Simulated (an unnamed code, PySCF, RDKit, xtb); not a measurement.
# C5H10N2O: ranking a sample of isomers, part 2 of 3

Which of a sample of isomers of C5H10N2O is the most stable in the gas at 298.15 K, and what are its properties? The sample is small against all isomers, and the most stable one of this formula need not be in it.

xtb, the unnamed code and PySCF; isolated molecules.

### Step 9. The final energy

Each finalist gets a single point at CCSD(T)/def2-SVP + MP2/def2-TZVPP - MP2/def2-SVP.

c152a, CCSD(T)/def2-SVP:

File input.yaml:

```yaml
crystal:
  periodic: [false, false, false]
  atoms:
    - symbol: C
      position_ang: [1.664712, 0.721980, 1.341340]
    - symbol: C
      position_ang: [0.644364, -0.121670, 0.576051]
    - symbol: C
      position_ang: [-0.081171, 0.722547, -0.491146]
    - symbol: C
      position_ang: [-0.752647, -0.003713, -1.621473]
    - symbol: C
      position_ang: [-0.365951, -0.743673, 1.573177]
    - symbol: N
      position_ang: [-0.834351, -1.281271, -1.697850]
    - symbol: "N"
      position_ang: [-0.968181, -1.880272, 1.119218]
    - symbol: O
      position_ang: [-0.582638, -0.245360, 2.676728]
    - symbol: H
      position_ang: [2.226650, 0.102166, 2.066551]
    - symbol: H
      position_ang: [2.390995, 1.194997, 0.649737]
    - symbol: H
      position_ang: [1.149781, 1.510815, 1.923792]
    - symbol: H
      position_ang: [1.159561, -0.951803, 0.046730]
    - symbol: H
      position_ang: [0.644299, 1.425397, -0.963427]
    - symbol: H
      position_ang: [-0.831377, 1.396148, -0.014104]
    - symbol: H
      position_ang: [-1.165671, 0.667318, -2.413509]
    - symbol: H
      position_ang: [-1.316519, -1.569708, -2.564486]
    - symbol: H
      position_ang: [-1.731810, -2.257772, 1.682583]
    - symbol: H
      position_ang: [-0.916184, -2.085457, 0.107469]
basis:
  gaussian:
    orbitals: def2-SVP
correlation:
  method: ccsd_t
  frozen_orbitals: {C: 1, H: 0, O: 1, "N": 1}
```

Started as:

```sh
$ dft run input.yaml --threads 4 --pin off --max-ram 7830MiB --events-out events.jsonl --progress --plain --runs-dir runs
```

Output, shortened:

```text
Warning: RAYON_NUM_THREADS=4 ignored (pool sized by the plan → 4); use --threads N
Functional definition: HF
  name "HF"
[...]
1670 factors; integrals over basis functions are off by at most 1.4e-3 eV
[...]
mean field -10303.44417283 eV, -378.6445894263 hartree, gradient 9.6e-6 eV, S^2 0.000000; 0 other end points of the search recorded, 0 dependent functions left out
8 core orbitals not correlated: weight in the atoms' cores, before any rotation towards them, 1.000 or more for the frozen orbitals, at most 0.000 for the correlated occupied ones
reference -10303.44417283 eV, -378.6445894263 hartree; 23, 23 occupied and 131, 131 virtual orbitals, 1670 factors
second order -32.80114552 eV of doubles, -0.00000000 eV of singles
cycle   1  -33.44630299 eV  change   -6.5e-1 eV  update   1.4e-1
[...]
cycle   9  -34.57348763 eV  change   -1.4e-5 eV  update   5.7e-5
perturbative correction -1.20047005 eV, -0.0441164606 hartree
Total energy: -10339.21813051 eV, -379.9592581226 hartree
```

Run time: 55 s. Hardware: 4 threads of Arm Neoverse V2, shared host; peak memory 2 GiB.

### Step 10. c152a at MP2/def2-TZVPP

File input.yaml:

```yaml
crystal:
  periodic: [false, false, false]
  atoms:
    - {symbol: C, position_ang: [1.664712, 0.721980, 1.341340]}
    - {symbol: C, position_ang: [0.644364, -0.121670, 0.576051]}
    - {symbol: C, position_ang: [-0.081171, 0.722547, -0.491146]}
    - {symbol: C, position_ang: [-0.752647, -0.003713, -1.621473]}
    - {symbol: C, position_ang: [-0.365951, -0.743673, 1.573177]}
    - {symbol: N, position_ang: [-0.834351, -1.281271, -1.697850]}
    - {symbol: "N", position_ang: [-0.968181, -1.880272, 1.119218]}
    - {symbol: O, position_ang: [-0.582638, -0.245360, 2.676728]}
    - {symbol: H, position_ang: [2.226650, 0.102166, 2.066551]}
    - {symbol: H, position_ang: [2.390995, 1.194997, 0.649737]}
    - {symbol: H, position_ang: [1.149781, 1.510815, 1.923792]}
    - {symbol: H, position_ang: [1.159561, -0.951803, 0.046730]}
    - {symbol: H, position_ang: [0.644299, 1.425397, -0.963427]}
    - {symbol: H, position_ang: [-0.831377, 1.396148, -0.014104]}
    - {symbol: H, position_ang: [-1.165671, 0.667318, -2.413509]}
    - {symbol: H, position_ang: [-1.316519, -1.569708, -2.564486]}
    - {symbol: H, position_ang: [-1.731810, -2.257772, 1.682583]}
    - {symbol: H, position_ang: [-0.916184, -2.085457, 0.107469]}
basis:
  gaussian: {orbitals: def2-TZVPP}
correlation: {method: mp2, frozen_orbitals: {C: 1, H: 0, O: 1, "N": 1}}
magnetization: {spin_polarized: false, initial_magnetization: 0}
```

Started as:

```sh
$ dft run input.yaml --threads 4 --pin off --max-ram 7830MiB --events-out events.jsonl --progress --plain --runs-dir runs
```

Output, shortened:

```text
Warning: RAYON_NUM_THREADS=4 ignored (pool sized by the plan → 4); use --threads N
[... 2 set-up lines as earlier in the session ...]
[...]
2327 factors; integrals over basis functions are off by at most 1.2e-3 eV
[...]
mean field -10315.16571863 eV, -379.0753482893 hartree, gradient 6.2e-6 eV, S^2 0.000000; 0 other end points of the search recorded, 0 dependent functions left out
8 core orbitals not correlated: weight in the atoms' cores, before any rotation towards them, 1.000 or more for the frozen orbitals, at most 0.000 for the correlated occupied ones
reference -10315.16571863 eV, -379.0753482893 hartree; 23, 23 occupied and 357, 357 virtual orbitals, 2327 factors
second order -40.34700016 eV of doubles, -0.00000000 eV of singles
Total energy: -10355.51271879 eV, -380.5580731971 hartree
```

Wall time 11 s (4 threads of Arm Neoverse V2, shared host); peak memory 1.7 GiB.

### Step 11. c187b at CCSD(T)/def2-SVP

File input.yaml:

```yaml
crystal:
  periodic: [false, false, false]
  atoms:
    - {symbol: C, position_ang: [-0.901398, -2.019619, 1.144564]}
    - {symbol: C, position_ang: [-0.058462, -1.401026, 0.028315]}
    - {symbol: C, position_ang: [-0.599874, 0.668024, -0.967134]}
    - {symbol: C, position_ang: [-0.737247, 2.160862, -1.073020]}
    - {symbol: C, position_ang: [-0.651083, 3.074741, 0.168246]}
    - {symbol: N, position_ang: [-0.140311, 0.047198, 0.053034]}
    - {symbol: "N", position_ang: [-0.055110, 2.521540, 1.256752]}
    - {symbol: O, position_ang: [-1.069032, 4.227797, 0.104271]}
    - {symbol: H, position_ang: [-1.976203, -1.787898, 1.002197]}
    - {symbol: H, position_ang: [-0.597094, -1.623797, 2.134122]}
    - {symbol: H, position_ang: [-0.783665, -3.121331, 1.158541]}
    - {symbol: H, position_ang: [-0.365965, -1.813785, -0.965096]}
    - {symbol: H, position_ang: [1.008140, -1.679323, 0.179961]}
    - {symbol: H, position_ang: [-0.918061, 0.098126, -1.878347]}
    - {symbol: H, position_ang: [-1.694773, 2.408106, -1.577164]}
    - {symbol: H, position_ang: [0.038408, 2.523868, -1.787238]}
    - {symbol: H, position_ang: [0.138213, 1.504285, 1.245204]}
    - {symbol: H, position_ang: [-0.017374, 3.080342, 2.109913]}
basis:
  gaussian: {orbitals: def2-SVP}
correlation: {method: ccsd_t, frozen_orbitals: {C: 1, H: 0, O: 1, "N": 1}}
```

Started as:

```sh
$ dft run input.yaml --threads 4 --pin off --max-ram 7830MiB --events-out events.jsonl --progress --plain --runs-dir runs
```

Output, shortened:

```text
Warning: RAYON_NUM_THREADS=4 ignored (pool sized by the plan → 4); use --threads N
[... 2 set-up lines as earlier in the session ...]
[...]
1669 factors; integrals over basis functions are off by at most 1.2e-3 eV
[...]
mean field -10303.32398654 eV, -378.6401726616 hartree, gradient 8.1e-6 eV, S^2 0.000000; 0 other end points of the search recorded, 0 dependent functions left out
8 core orbitals not correlated: weight in the atoms' cores, before any rotation towards them, 1.000 or more for the frozen orbitals, at most 0.000 for the correlated occupied ones
reference -10303.32398654 eV, -378.6401726616 hartree; 23, 23 occupied and 131, 131 virtual orbitals, 1669 factors
second order -32.68998884 eV of doubles, -0.00000000 eV of singles
cycle   1  -33.33377761 eV  change   -6.4e-1 eV  update   1.4e-1
[...]
cycle   9  -34.47150234 eV  change    1.2e-5 eV  update   4.8e-5
perturbative correction -1.19597433 eV, -0.0439512461 hartree
Total energy: -10338.99146322 eV, -379.9509282530 hartree
```

It took 56 s on 4 threads of Arm Neoverse V2, shared host; peak memory 1.9 GiB.

For c744a the log finds that unrestricted Hartree-Fock orbitals lie lower, a sign to watch the closed-shell reference there.

### Step 12. Free energies and the winner

Energies in kcal/mol from c152a; G adds the thermal terms to the CCSD(T)/def2-SVP + MP2/def2-TZVPP - MP2/def2-SVP energy. The columns left of the relaxed level are at the tight-binding geometries.

```
label              SMILES     spin  GFN2-xTB  HF/STO-3G  r2SCAN-D4/def2-SVP  PBE-D3(BJ)/def2-SVP  HF/def2-SVP  MP2/def2-SVP  CCSD(T)/def2-SVP + MP2/def2-TZVPP - MP2/def2-SVP     G  share at equilibrium     T1
c152a  C[C@H](CC=N)C(N)=O  singlet       0.0        0.0                 0.0                  0.0          0.0           0.0                                               0.0   0.0                99.9 %  0.014
c187b      CC/N=C/CC(N)=O  singlet      -5.9       -2.1                 4.2                  2.6          2.8           5.3                                               5.2   4.3                 0.1 %  0.014
c744a        C=NCCC(=O)NC  singlet      -1.0        2.6                13.3                 12.0         11.4          14.3                                              14.7  13.6               < 0.1 %  0.014
```

Lowest found: c152a, `C[C@H](CC=N)C(N)=O`, a singlet. Some bond lengths: C1–C2 1.529 Å, C2–C3 1.542 Å, C3–C4 1.502 Å, C2–C5 1.550 Å, C4–N6 1.282 Å, C5–N7 1.364 Å, C5–O8 1.230 Å, C1–H9 1.107 Å, C1–H10 1.109 Å, C1–H11 1.108 Å, C2–H12 1.111 Å, C3–H13 1.115 Å, C3–H14 1.115 Å, C4–H15 1.117 Å, N6–H16 1.033 Å, N7–H17 1.021 Å. Some angles: C1–C2–C3 111.0°, C1–C2–C5 109.5°, C3–C2–C5 111.0°, C2–C3–C4 117.8°, C3–C4–N6 123.7°, C2–C5–N7 114.1°, C2–C5–O8 122.0°, N7–C5–O8 123.9°, C1–C2–H12 109.9°, C3–C2–H12 107.3°.

```xyz
18

C     1.6647    0.7220    1.3413
C     0.6444   -0.1217    0.5761
C    -0.0812    0.7225   -0.4911
C    -0.7526   -0.0037   -1.6215
C    -0.3660   -0.7437    1.5732
N    -0.8344   -1.2813   -1.6979
N    -0.9682   -1.8803    1.1192
O    -0.5826   -0.2454    2.6767
H     2.2266    0.1022    2.0666
H     2.3910    1.1950    0.6497
H     1.1498    1.5108    1.9238
H     1.1596   -0.9518    0.0467
H     0.6443    1.4254   -0.9634
H    -0.8314    1.3961   -0.0141
H    -1.1657    0.6673   -2.4135
H    -1.3165   -1.5697   -2.5645
H    -1.7318   -2.2578    1.6826
H    -0.9162   -2.0855    0.1075
```

### Step 13. Density, orbitals and dipole (PBE0/def2-SVPD)

File input.yaml:

```yaml
crystal:
  periodic: [false, false, false]
  atoms:
    - {symbol: C, position_ang: [1.664712, 0.721980, 1.341340]}
    - {symbol: C, position_ang: [0.644364, -0.121670, 0.576051]}
    - {symbol: C, position_ang: [-0.081171, 0.722547, -0.491146]}
    - {symbol: C, position_ang: [-0.752647, -0.003713, -1.621473]}
    - {symbol: C, position_ang: [-0.365951, -0.743673, 1.573177]}
    - {symbol: N, position_ang: [-0.834351, -1.281271, -1.697850]}
    - {symbol: "N", position_ang: [-0.968181, -1.880272, 1.119218]}
    - {symbol: O, position_ang: [-0.582638, -0.245360, 2.676728]}
    - {symbol: H, position_ang: [2.226650, 0.102166, 2.066551]}
    - {symbol: H, position_ang: [2.390995, 1.194997, 0.649737]}
    - {symbol: H, position_ang: [1.149781, 1.510815, 1.923792]}
    - {symbol: H, position_ang: [1.159561, -0.951803, 0.046730]}
    - {symbol: H, position_ang: [0.644299, 1.425397, -0.963427]}
    - {symbol: H, position_ang: [-0.831377, 1.396148, -0.014104]}
    - {symbol: H, position_ang: [-1.165671, 0.667318, -2.413509]}
    - {symbol: H, position_ang: [-1.316519, -1.569708, -2.564486]}
    - {symbol: H, position_ang: [-1.731810, -2.257772, 1.682583]}
    - {symbol: H, position_ang: [-0.916184, -2.085457, 0.107469]}
basis:
  gaussian:
    orbitals: def2-SVPD
hamiltonian:
  xc: {name: PBE0}
output: {forces: true, orbitals: {seedname: orbitals}}
```

Started as:

```sh
$ dft run input.yaml --threads 4 --pin off --max-ram 7830MiB --events-out events.jsonl --progress --plain --runs-dir runs
```

Output, shortened:

```text
Warning: RAYON_NUM_THREADS=4 ignored (pool sized by the plan → 4); use --threads N
Functional definition: PBE0
  name "PBE0"
[...]
2020 factors; their error is unknown
[...]
mean field -10356.64344597 eV, -380.5996266544 hartree, gradient 3.3e-5 eV, S^2 0.000000; 0 other end points of the search recorded, 0 dependent functions left out
[...]
reference -10356.64348645 eV, -380.5996281421 hartree; 31, 31 occupied and 212, 212 virtual orbitals, 2020 factors
[...]
Atom 13 at    -0.831377     1.396148    -0.014104 Å, force     0.195444    -0.211859    -0.142912 eV/Å
Atom 14 at    -1.165671     0.667318    -2.413509 Å, force     0.122331    -0.293500     0.261620 eV/Å
Atom 15 at    -1.316519    -1.569708    -2.564486 Å, force     0.255873     0.116926     0.467732 eV/Å
Atom 16 at    -1.731810    -2.257772     1.682583 Å, force     0.375857     0.156938    -0.294800 eV/Å
Atom 17 at    -0.916184    -2.085457     0.107469 Å, force    -0.054665     0.095438     0.542711 eV/Å
Dipole moment:    -0.125367     0.050770    -1.012093 e Å
```

It took 6.6 s on 4 threads of Arm Neoverse V2, shared host; peak memory 0.91 GiB.

### Step 14. Electronic excitations (TD-PBE0/def2-SVPD)

An in-house driver calls PySCF's response routines at TD-PBE0/def2-SVPD; it has no typed input.

Output:

```text
coarse grid: 14840 points
cycle   1  E = -380.3907419506  dE =  8.659e-01  |g| = 8.487e-01  |ddm| = 6.158e+00
cycle   2  E = -379.8901007848  dE =  5.006e-01  |g| = 1.780e+00  |ddm| = 4.001e+00
cycle   3  E = -380.5357388027  dE = -6.456e-01  |g| = 2.261e-01  |ddm| = 3.149e+00
cycle   4  E = -380.5459518535  dE = -1.021e-02  |g| = 8.683e-02  |ddm| = 4.072e-01
cycle   5  E = -380.5472583285  dE = -1.306e-03  |g| = 3.755e-02  |ddm| = 1.359e-01
cycle   6  E = -380.5475841840  dE = -3.259e-04  |g| = 6.646e-03  |ddm| = 5.632e-02
cycle   7  E = -380.5475923131  dE = -8.129e-06  |g| = 2.738e-03  |ddm| = 1.300e-02
final grid: 142952 points
cycle   8  E = -380.5996436550  dE = -3.386e-05  |g| = 1.308e-02  |ddm| = 1.696e-01
cycle   9  E = -380.5995479885  dE =  9.567e-05  |g| = 2.543e-02  |ddm| = 4.620e-02
cycle  10  E = -380.5996785741  dE = -1.306e-04  |g| = 2.491e-03  |ddm| = 3.055e-02
cycle  11  E = -380.5996798985  dE = -1.324e-06  |g| = 2.820e-04  |ddm| = 3.531e-03
cycle  12  E = -380.5996799120  dE = -1.356e-08  |g| = 1.545e-04  |ddm| = 7.801e-04
cycle  13  E = -380.5996799165  dE = -4.471e-09  |g| = 6.256e-05  |ddm| = 2.877e-04
cycle  14  E = -380.5996799173  dE = -8.328e-10  |g| = 1.907e-05  |ddm| = 1.181e-04
converged SCF energy = -380.5996799173

Static polarisability (au): isotropic 80.735, principal 65.375 82.878 93.952

Singlet excitations
state   eV       nm        f      main configurations
  1   5.2319    237.0   0.00313   H->L 0.82, H-2->L 0.11
  2   5.4237    228.6   0.00116   H-1->L 0.43, H-2->L 0.41, H->L 0.10
  3   5.5740    222.4   0.00188   H->L+2 0.80
  4   5.8101    213.4   0.00128   H-1->L 0.50, H-2->L 0.46
  5   6.6404    186.7   0.00655   H->L+1 0.87
  6   7.0220    176.6   0.00416   H-1->L+1 0.83
  7   7.1682    173.0   0.02401   H->L+3 0.56, H-1->L+2 0.13, H->L+4 0.13
  8   7.2216    171.7   0.04959   H-1->L+2 0.49, H->L+3 0.29

Triplet excitations (Tamm-Dancoff, eV): 4.6403 4.9147 5.0200
```

The roots found:

```
excited state  energy (eV)  strength
            1        5.232    0.0031
            2        5.424    0.0012
            3        5.574    0.0019
            4        5.810    0.0013
            5        6.640    0.0066
            6        7.022    0.0042
            7        7.168    0.0240
            8        7.222    0.0496
```

(Part 2 of 3 ends here.)
